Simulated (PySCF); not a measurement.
# A workflow on CH5BOSi (SMILES B[SiH2]C=O)

Aim: a series of 9 runs (PBE0-D4/def2-TZVP, MP2/def2-TZVPP, RI-MP2/def2-QZVPP, PBE-D4/def2-TZVPP, r2SCAN-D4/def2-TZVPP, B3LYP-D4/def2-TZVPP, PBE0-D4/def2-TZVPP, M06-2X/def2-TZVPP, and more) of CH5BOSi. 

Program for the calculation: PySCF 2.14.0.

1 further run of the same task is left out (for a faulty analytic Hessian).

### Step 1. Starting point

The species is CH5BOSi (9 atoms), meant as a singlet with charge 0. As SMILES, `B[SiH2]C=O`. All atoms were displaced at random from a relaxed shape. The run starts from this shape.

Bond lengths: B1–Si2 1.949 Å, Si2–C3 1.926 Å, C3–O4 1.179 Å, B1–H5 1.285 Å, B1–H6 1.208 Å, Si2–H7 1.465 Å, Si2–H8 1.506 Å, C3–H9 1.128 Å. Some angles: B1–Si2–C3 109.0°, Si2–C3–O4 124.8°, B1–Si2–H7 117.2°, B1–Si2–H8 108.2°, C3–Si2–H7 109.7°, C3–Si2–H8 105.8°, Si2–B1–H5 122.1°, Si2–B1–H6 126.7°, Si2–C3–H9 118.0°, O4–C3–H9 117.2°.

### Step 2. A structure relaxation at PBE0-D4/def2-TZVP (density fitting with def2-universal-jkfit) (run 1)

start.xyz

```xyz
9
CH5BOSi
B     -0.884934     0.854116    -1.063705
Si     0.608268    -0.189423    -0.371658
C      0.321277    -0.530599     1.501951
O      1.015868    -0.139497     2.370499
H     -2.107521     0.543062    -0.819592
H     -0.816495     1.819558    -1.786907
H      1.954613     0.350902    -0.574677
H      0.590556    -1.537365    -1.042275
H     -0.543595    -1.193823     1.792990
```

job.py

```python
from pyscf import gto, dft
from pyscf.geomopt.geometric_solver import kernel as optimise

mol = gto.Mole()
mol.atom = 'start.xyz'
mol.verbose = 3
mol.spin = 0
mol.max_memory = 1860
mol.basis = 'def2-tzvp'
mol.build()

ks = dft.RKS(mol)
ks.xc = 'pbe0'
ks = ks.density_fit(auxbasis='def2-universal-jkfit')
ks.conv_tol = 1e-09
ks.max_cycle = 100
ks.grids.level = 4
ks.disp = 'd4'
converged, mol_eq = optimise(ks, maxsteps=100)
print('converged:', converged)
print(mol_eq.tostring())

ks.reset(mol_eq)
mol = mol_eq
ks.kernel()
e_tot = ks.e_tot
print('Final energy', e_tot)
```

Launch:

```
$ OMP_NUM_THREADS=1 python job.py
```

The log of the run:

```text
maxiter                   100
----------------------------------------------------------
Custom engine selected.
Bonds will be generated from interatomic distances less than 1.20 times sum of covalent radii
27 internal coordinates being used (instead of 27 Cartesians)
Internal coordinate system (atoms numbered from 1):
Distance 1-2
Distance 1-5
Distance 1-6
Distance 2-3
Distance 2-7
Distance 2-8
Distance 3-4
Distance 3-9
Angle 2-1-6
Angle 5-1-6
Angle 1-2-3
Angle 1-2-7
Angle 1-2-8
Angle 3-2-7
Angle 3-2-8
Angle 7-2-8
Angle 2-3-9
Angle 4-3-9
Out-of-Plane 1-2-5-6
Out-of-Plane 3-2-4-9
Dihedral 5-1-2-3
Dihedral 5-1-2-7
Dihedral 5-1-2-8
Dihedral 6-1-2-3
Dihedral 6-1-2-7
Dihedral 6-1-2-8
Dihedral 1-2-3-4
Dihedral 1-2-3-9
Dihedral 7-2-3-4
Dihedral 7-2-3-9
Dihedral 8-2-3-4
Dihedral 8-2-3-9
Translation-X 1-9
Translation-Y 1-9
Translation-Z 1-9
Rotation-A 1-9
Rotation-B 1-9
Rotation-C 1-9
> ===== Optimization Info: ====
> Job type: Energy minimization
> Maximum number of optimization cycles: 100
> Initial / maximum trust radius (Angstrom): 0.100 / 0.300
> Convergence Criteria:
> Will converge when all 5 criteria are reached:
>  |Delta-E| < 1.00e-06
>  RMS-Grad  < 3.00e-04
>  Max-Grad  < 4.50e-04
>  RMS-Disp  < 1.20e-03
>  Max-Disp  < 1.80e-03
> === End Optimization Info ===

Geometry optimization cycle 1
Cartesian coordinates (Angstrom)
 Atom        New coordinates             dX        dY        dZ
   B  -0.884934   0.854116  -1.063705    0.000000 -0.000000  0.000000
  Si   0.608268  -0.189423  -0.371658    0.000000  0.000000  0.000000
   C   0.321277  -0.530599   1.501951    0.000000  0.000000  0.000000
[... 5 lines of this table left out ...]
   H  -0.543595  -1.193823   1.792990    0.000000  0.000000  0.000000

WARN: Mole.unit (angstrom) is changed to Bohr

converged SCF energy = -430.375304791527
--------------- DFRKS_Scanner gradients ---------------
         x                y                z
0 B     0.0469589049    -0.0068925565     0.0079809933
1 Si    -0.0074617994     0.0125073798     0.0005870806
2 C     0.0257905938     0.0230763765     0.0166503037
[... 5 lines of this table left out ...]
8 H     0.0003644650    -0.0030365138     0.0068184625
----------------------------------------------
cycle 1: E = -430.375304792  dE = -430.375  norm(grad) = 0.0837243
Step    0 : Gradient = 2.791e-02/4.813e-02 (rms/max) Energy = -430.3753047915
Hessian Eigenvalues: 2.30000e-02 2.30000e-02 2.62034e-02 ... 2.40750e-01 3.07573e-01 1.16184e+00

Geometry optimization cycle 2
Cartesian coordinates (Angstrom)
 Atom        New coordinates             dX        dY        dZ
   B  -0.911540   0.868419  -1.084802   -0.026606  0.014303 -0.021097
  Si   0.611395  -0.201835  -0.371905    0.003127 -0.012412 -0.000247
   C   0.308735  -0.560252   1.507503   -0.012542 -0.029653  0.005552
[... 5 lines of this table left out ...]
   H  -0.580871  -1.187749   1.781020   -0.037276  0.006074 -0.011970
converged SCF energy = -430.38079943772
--------------- DFRKS_Scanner gradients ---------------
         x                y                z
0 B     0.0067970885    -0.0009440094     0.0011471693
1 Si    -0.0037368560     0.0020238197     0.0019969090
2 C     0.0023570433    -0.0009003434     0.0096088830
[... 5 lines of this table left out ...]
8 H    -0.0032359054    -0.0016354373    -0.0019100494
----------------------------------------------
cycle 2: E = -430.380799438  dE = -0.00549465  norm(grad) = 0.0167451
Step    1 : Displace = 4.632e-02/9.657e-02 (rms/max) Trust = 1.000e-01 (=) Grad = 5.582e-03/9.935e-03 (rms/max) E (change) = -430.3807994377 (-5.495e-03) Quality = 0.997
Hessian Eigenvalues: 2.29993e-02 2.30009e-02 2.61214e-02 ... 2.51964e-01 3.07951e-01 1.11695e+00

Geometry optimization cycle 3
Cartesian coordinates (Angstrom)
 Atom        New coordinates             dX        dY        dZ
   B  -0.930594   0.861432  -1.089814   -0.019054 -0.006987 -0.005012
  Si   0.618537  -0.203452  -0.386112    0.007142 -0.001617 -0.014207
   C   0.339303  -0.538031   1.504029    0.030569  0.022221 -0.003474
[... 5 lines of this table left out ...]
   H  -0.553787  -1.163631   1.744200    0.027084  0.024118 -0.036821
converged SCF energy = -430.380833396938
--------------- DFRKS_Scanner gradients ---------------
         x                y                z
0 B    -0.0031605904    -0.0009379634    -0.0009186487
1 Si    -0.0054548597    -0.0031181126    -0.0013900445
2 C     0.0039485529     0.0024324284    -0.0060736800
[... 5 lines of this table left out ...]
8 H     0.0015606438     0.0011093490     0.0016676696
----------------------------------------------
cycle 3: E = -430.380833397  dE = -3.39592e-05  norm(grad) = 0.0150599
Step    2 : Displace = 4.006e-02/9.207e-02 (rms/max) Trust = 1.414e-01 (+) Grad = 5.020e-03/7.929e-03 (rms/max) E (change) = -430.3808333969 (-3.396e-05) Quality = 0.037
Hessian Eigenvalues: 2.30002e-02 2.30031e-02 2.62229e-02 ... 3.03787e-01 4.25289e-01 1.12415e+00

Geometry optimization cycle 4
Cartesian coordinates (Angstrom)
 Atom        New coordinates             dX        dY        dZ
   B  -0.929213   0.858479  -1.083164    0.001381 -0.002953  0.006650
  Si   0.619664  -0.203295  -0.381194    0.001127  0.000156  0.004919
   C   0.324345  -0.547030   1.501448   -0.014958 -0.008999 -0.002581
[... 5 lines of this table left out ...]
   H  -0.563076  -1.175317   1.759146   -0.009289 -0.011685  0.014946
converged SCF energy = -430.381436095608
--------------- DFRKS_Scanner gradients ---------------
         x                y                z
0 B     0.0012045068    -0.0003741037    -0.0005033540
1 Si    -0.0014968424    -0.0003053003    -0.0001943589
2 C     0.0003070673     0.0002156093    -0.0002357728
[... 5 lines of this table left out ...]
8 H     0.0002095884     0.0001173680    -0.0000645137
----------------------------------------------
cycle 4: E = -430.381436096  dE = -0.000602699  norm(grad) = 0.00304746
Step    3 : Displace = 2.107e-02/4.751e-02 (rms/max) Trust = 2.003e-02 (-) Grad = 1.016e-03/1.540e-03 (rms/max) E (change) = -430.3814360956 (-6.027e-04) Quality = 1.060
Hessian Eigenvalues: 2.29994e-02 2.30027e-02 2.62141e-02 ... 3.04295e-01 4.07049e-01 1.11918e+00

Geometry optimization cycle 5
Cartesian coordinates (Angstrom)
 Atom        New coordinates             dX        dY        dZ
   B  -0.930044   0.858021  -1.079382   -0.000832 -0.000458  0.003782
  Si   0.620039  -0.203946  -0.381334    0.000375 -0.000651 -0.000140
   C   0.321143  -0.548718   1.498632   -0.003202 -0.001688 -0.002815
[... 5 lines of this table left out ...]
   H  -0.564978  -1.176887   1.761193   -0.001901 -0.001571  0.002047
converged SCF energy = -430.38148163021
--------------- DFRKS_Scanner gradients ---------------
         x                y                z
0 B     0.0007057294    -0.0002066676    -0.0000233609
1 Si    -0.0002536859     0.0002487876     0.0000078677
2 C    -0.0002768551    -0.0001673572     0.0002866161
[... 5 lines of this table left out ...]
8 H     0.0000788358     0.0000670363    -0.0001168411
----------------------------------------------
cycle 5: E = -430.38148163  dE = -4.55346e-05  norm(grad) = 0.00111906
Step    4 : Displace = 6.579e-03/1.227e-02 (rms/max) Trust = 2.832e-02 (+) Grad = 3.730e-04/7.357e-04 (rms/max) E (change) = -430.3814816302 (-4.553e-05) Quality = 1.213
Hessian Eigenvalues: 2.27605e-02 2.30028e-02 2.60661e-02 ... 3.05330e-01 4.65422e-01 1.12005e+00

Geometry optimization cycle 6
Cartesian coordinates (Angstrom)
 Atom        New coordinates             dX        dY        dZ
   B  -0.931884   0.856876  -1.077472   -0.001839 -0.001145  0.001910
  Si   0.620062  -0.205062  -0.381731    0.000023 -0.001116 -0.000397
   C   0.321575  -0.549177   1.497736    0.000432 -0.000458 -0.000897
[... 5 lines of this table left out ...]
   H  -0.563677  -1.178649   1.760959    0.001300 -0.001762 -0.000234
converged SCF energy = -430.381489162389
--------------- DFRKS_Scanner gradients ---------------
         x                y                z
0 B     0.0002115487    -0.0000859685     0.0000415939
1 Si     0.0001686884     0.0002463898    -0.0000673587
2 C    -0.0002422865    -0.0001197111    -0.0000348317
[... 5 lines of this table left out ...]
8 H     0.0000154665     0.0000487682    -0.0000023682
----------------------------------------------
cycle 6: E = -430.381489162  dE = -7.53218e-06  norm(grad) = 0.000537091
Step    5 : Displace = 3.835e-03/8.371e-03 (rms/max) Trust = 4.006e-02 (+) Grad = 1.790e-04/3.061e-04 (rms/max) E (change) = -430.3814891624 (-7.532e-06) Quality = 1.204
Hessian Eigenvalues: 2.02936e-02 2.30027e-02 2.62955e-02 ... 3.03854e-01 4.52882e-01 1.11995e+00

Geometry optimization cycle 7
Cartesian coordinates (Angstrom)
 Atom        New coordinates             dX        dY        dZ
   B  -0.932405   0.856846  -1.077156   -0.000522 -0.000030  0.000315
  Si   0.619389  -0.206093  -0.381742   -0.000673 -0.001031 -0.000011
   C   0.321902  -0.549567   1.497890    0.000327 -0.000390  0.000155
[... 5 lines of this table left out ...]
   H  -0.562348  -1.180781   1.760910    0.001329 -0.002132 -0.000049
converged SCF energy = -430.381490805923
--------------- DFRKS_Scanner gradients ---------------
         x                y                z
0 B    -0.0000222681    -0.0000443405     0.0000309961
1 Si     0.0001206025     0.0001115294    -0.0000413118
2 C    -0.0000561356    -0.0000164243    -0.0000858329
[... 5 lines of this table left out ...]
8 H    -0.0000274740     0.0000331330     0.0000251479
----------------------------------------------
cycle 7: E = -430.381490806  dE = -1.64353e-06  norm(grad) = 0.000246432
Step    6 : Displace = 2.078e-03/3.183e-03 (rms/max) Trust = 5.665e-02 (+) Grad = 8.214e-05/1.694e-04 (rms/max) E (change) = -430.3814908059 (-1.644e-06) Quality = 1.376
Hessian Eigenvalues: 1.22253e-02 2.30027e-02 2.62093e-02 ... 3.05890e-01 4.58830e-01 1.11844e+00

Geometry optimization cycle 8
Cartesian coordinates (Angstrom)
 Atom        New coordinates             dX        dY        dZ
   B  -0.932804   0.856971  -1.077116   -0.000399  0.000125  0.000041
  Si   0.618542  -0.207141  -0.381569   -0.000847 -0.001048  0.000174
   C   0.322097  -0.550227   1.498344    0.000194 -0.000661  0.000453
[... 5 lines of this table left out ...]
   H  -0.560385  -1.184098   1.761178    0.001963 -0.003316  0.000268
converged SCF energy = -430.38149175042
--------------- DFRKS_Scanner gradients ---------------
         x                y                z
0 B    -0.0001164363    -0.0000112676    -0.0000002143
1 Si     0.0000437848    -0.0000130866    -0.0000119415
2 C     0.0000660208     0.0000606535    -0.0000189420
[... 5 lines of this table left out ...]
8 H    -0.0000402247     0.0000217511     0.0000157801
----------------------------------------------
cycle 8: E = -430.38149175  dE = -9.44498e-07  norm(grad) = 0.000193011
Step    7 : Displace = 2.436e-03/3.918e-03 (rms/max) Trust = 8.011e-02 (+) Grad = 6.434e-05/1.170e-04 (rms/max) E (change) = -430.3814917504 (-9.445e-07) Quality = 1.357
Hessian Eigenvalues: 6.79520e-03 2.30027e-02 2.62021e-02 ... 3.06744e-01 4.83648e-01 1.12261e+00

Geometry optimization cycle 9
Cartesian coordinates (Angstrom)
 Atom        New coordinates             dX        dY        dZ
   B  -0.932787   0.857375  -1.077232    0.000018  0.000404 -0.000116
  Si   0.617893  -0.207771  -0.381392   -0.000649 -0.000631  0.000176
   C   0.321981  -0.550915   1.498652   -0.000115 -0.000688  0.000309
[... 5 lines of this table left out ...]
   H  -0.558662  -1.187346   1.761444    0.001723 -0.003248  0.000266
converged SCF energy = -430.381492269381
--------------- DFRKS_Scanner gradients ---------------
         x                y                z
0 B    -0.0000823286     0.0000111514    -0.0000199303
1 Si    -0.0000266812    -0.0000683242     0.0000086877
2 C     0.0000943356     0.0000683361     0.0000520526
[... 5 lines of this table left out ...]
8 H    -0.0000341648     0.0000178812    -0.0000021609
----------------------------------------------
cycle 9: E = -430.381492269  dE = -5.1896e-07  norm(grad) = 0.000205234
Step    8 : Displace = 2.016e-03/3.730e-03 (rms/max) Trust = 1.133e-01 (+) Grad = 6.841e-05/1.276e-04 (rms/max) E (change) = -430.3814922694 (-5.190e-07) Quality = 1.454
Hessian Eigenvalues: 3.57863e-03 2.30027e-02 2.62974e-02 ... 3.05175e-01 4.68973e-01 1.12448e+00

Geometry optimization cycle 10
Cartesian coordinates (Angstrom)
 Atom        New coordinates             dX        dY        dZ
   B  -0.932569   0.857932  -1.077317    0.000217  0.000557 -0.000086
  Si   0.617422  -0.208150  -0.381224   -0.000471 -0.000378  0.000169
   C   0.321653  -0.551703   1.498781   -0.000329 -0.000788  0.000129
[... 5 lines of this table left out ...]
   H  -0.556744  -1.191176   1.761551    0.001918 -0.003830  0.000107
converged SCF energy = -430.381492734596
--------------- DFRKS_Scanner gradients ---------------
         x                y                z
0 B    -0.0000261347     0.0000204346    -0.0000258042
1 Si    -0.0000668153    -0.0000779400     0.0000102977
2 C     0.0000553591     0.0000411170     0.0000843381
[... 5 lines of this table left out ...]
8 H    -0.0000145646     0.0000143535    -0.0000155303
----------------------------------------------
cycle 10: E = -430.381492735  dE = -4.65215e-07  norm(grad) = 0.000186354
Step    9 : Displace = 2.254e-03/4.320e-03 (rms/max) Trust = 1.602e-01 (+) Grad = 6.212e-05/1.089e-04 (rms/max) E (change) = -430.3814927346 (-4.652e-07) Quality = 1.485
Hessian Eigenvalues: 2.08187e-03 2.30032e-02 2.63878e-02 ... 3.05830e-01 4.65014e-01 1.11821e+00

Geometry optimization cycle 11
Cartesian coordinates (Angstrom)
 Atom        New coordinates             dX        dY        dZ
   B  -0.932114   0.858625  -1.077286    0.000456  0.000692  0.000031
  Si   0.617225  -0.208268  -0.381064   -0.000197 -0.000118  0.000159
   C   0.321170  -0.552570   1.498693   -0.000483 -0.000867 -0.000089
[... 5 lines of this table left out ...]
   H  -0.554744  -1.195437   1.761305    0.002000 -0.004261 -0.000245
converged SCF energy = -430.381493183622
--------------- DFRKS_Scanner gradients ---------------
         x                y                z
0 B     0.0000332856     0.0000207002    -0.0000216527
1 Si    -0.0000789730    -0.0000505807    -0.0000035244
2 C    -0.0000032066    -0.0000030681     0.0000636181
[... 5 lines of this table left out ...]
8 H     0.0000072266     0.0000111025    -0.0000160212
----------------------------------------------
cycle 11: E = -430.381493184  dE = -4.49025e-07  norm(grad) = 0.000147909
Step   10 : Displace = 2.582e-03/4.719e-03 (rms/max) Trust = 2.266e-01 (+) Grad = 4.930e-05/9.385e-05 (rms/max) E (change) = -430.3814931836 (-4.490e-07) Quality = 1.444
Hessian Eigenvalues: 1.55803e-03 2.30079e-02 2.60559e-02 ... 3.07287e-01 4.76625e-01 1.11754e+00

Geometry optimization cycle 12
Cartesian coordinates (Angstrom)
 Atom        New coordinates             dX        dY        dZ
   B  -0.931609   0.859144  -1.077083    0.000505  0.000520  0.000202
  Si   0.617415  -0.208117  -0.380920    0.000190  0.000151  0.000144
   C   0.320742  -0.553207   1.498475   -0.000427 -0.000637 -0.000218
[... 5 lines of this table left out ...]
   H  -0.553445  -1.198558   1.760719    0.001299 -0.003121 -0.000586
converged SCF energy = -430.381493482685
--------------- DFRKS_Scanner gradients ---------------
         x                y                z
0 B     0.0000433022     0.0000109192    -0.0000084504
1 Si    -0.0000512839    -0.0000105266    -0.0000226910
2 C    -0.0000404422    -0.0000265972     0.0000102503
[... 5 lines of this table left out ...]
8 H     0.0000169616     0.0000044989    -0.0000048266
----------------------------------------------
cycle 12: E = -430.381493483  dE = -2.99063e-07  norm(grad) = 0.000108379
Step   11 : Displace = 2.103e-03/3.371e-03 (rms/max) Trust = 3.000e-01 (+) Grad = 3.613e-05/5.706e-05 (rms/max) E (change) = -430.3814934827 (-2.991e-07) Quality = 1.344
Hessian Eigenvalues: 1.54098e-03 2.29040e-02 2.48796e-02 ... 3.06280e-01 4.74947e-01 1.12229e+00

Geometry optimization cycle 13
Cartesian coordinates (Angstrom)
 Atom        New coordinates             dX        dY        dZ
   B  -0.931310   0.859292  -1.076863    0.000300  0.000147  0.000220
  Si   0.617748  -0.207911  -0.380801    0.000332  0.000206  0.000119
   C   0.320579  -0.553438   1.498348   -0.000163 -0.000231 -0.000127
[... 5 lines of this table left out ...]
   H  -0.553303  -1.199403   1.760184    0.000141 -0.000845 -0.000535
converged SCF energy = -430.381493585559
--------------- DFRKS_Scanner gradients ---------------
         x                y                z
0 B     0.0000210079     0.0000026578     0.0000005200
1 Si    -0.0000169210     0.0000075562    -0.0000251262
2 C    -0.0000283131    -0.0000176569    -0.0000159188
[... 5 lines of this table left out ...]
8 H     0.0000122558     0.0000002822     0.0000042916
----------------------------------------------
cycle 13: E = -430.381493586  dE = -1.02874e-07  norm(grad) = 6.45881e-05
Step   12 : Displace = 8.897e-04/1.251e-03 (rms/max) Trust = 3.000e-01 (=) Grad = 2.153e-05/3.697e-05 (rms/max) E (change) = -430.3814935856 (-1.029e-07) Quality = 1.219
Hessian Eigenvalues: 1.54098e-03 2.29040e-02 2.48796e-02 ... 3.06280e-01 4.74947e-01 1.12229e+00
Converged! =D

converged: True
B          -0.93130955        0.85929159       -1.07686323
Si          0.61774750       -0.20791094       -0.38080120
C           0.32057932       -0.55343808        1.49834780
[... 5 lines of this table left out ...]
H          -0.55330344       -1.19940254        1.76018409
converged SCF energy = -430.381493585611
Final energy -430.38149358561066
```

It took 6.6 min on 1 thread of Arm Neoverse V2, shared host; peak memory 1.4 GiB.

Step by step:

```
step  energy from the first frame kept (eV)  largest force (eV/Å)
   0                                 0.0000                2.4749
   1                                -0.1495                0.5109
   2                                -0.1504                0.4077
   3                                -0.1668                0.0792
   4                                -0.1681                0.0378
   5                                -0.1683                0.0157
   6                                -0.1683                0.0087
   7                                -0.1684                0.0060
   8                                -0.1684                0.0066
   9                                -0.1684                0.0056
  10                                -0.1684                0.0048
  11                                -0.1684                0.0029
  12                                -0.1684                0.0019
```

After the run. Bond lengths: B1–Si2 2.006 Å, Si2–C3 1.934 Å, C3–O4 1.202 Å, B1–H5 1.196 Å, B1–H6 1.194 Å, Si2–H7 1.484 Å, Si2–H8 1.495 Å, C3–H9 1.118 Å. Some angles: B1–Si2–C3 108.3°, Si2–C3–O4 123.6°, B1–Si2–H7 117.0°, B1–Si2–H8 106.4°, C3–Si2–H7 108.9°, C3–Si2–H8 105.5°, Si2–B1–H5 119.1°, Si2–B1–H6 123.0°, Si2–C3–H9 116.8°, O4–C3–H9 119.6°.

### Step 3. A single-point energy at MP2/def2-TZVPP (run 3)

run.py

```python
from pyscf import gto, scf, mp

mol = gto.M(
    atom='''
B     -0.931310     0.859292    -1.076863
Si     0.617748    -0.207911    -0.380801
C      0.320579    -0.553438     1.498348
O      1.007094    -0.099798     2.374969
H     -2.043142     0.530301    -0.783697
H     -0.798951     1.813206    -1.782559
H      1.970342     0.376611    -0.554543
H      0.545517    -1.543168    -1.049042
H     -0.553303    -1.199403     1.760184
''',
    basis='def2-tzvpp',
    verbose=3,
    charge=0,
    max_memory=1860,
    spin=0,
)

mf = scf.RHF(mol)
mf.conv_tol = 1e-10
mf.kernel()
if not mf.converged:
    mf = mf.newton().run(mf.mo_coeff, mf.mo_occ)

pt = mp.MP2(mf, frozen=8).run()
e_tot = pt.e_tot
print('E = %.10f Eh' % e_tot)
```

Launch:

```
$ OMP_NUM_THREADS=1 python run.py
```

The log of the run:

```text
converged SCF energy = -429.261693036466
E(RMP2) = -429.866269424066  E_corr = -0.604576387600114
E(SCS-RMP2) = -429.875934050561  E_corr = -0.614241014094827
E = -429.8662694241 Eh
```

It took 89 s on 1 thread of Arm Neoverse V2, shared host; peak memory 1.6 GiB.

Runs 4 to 8 aren't shown in full; the table further down has their settings and results.

[end of part 1 of 2]
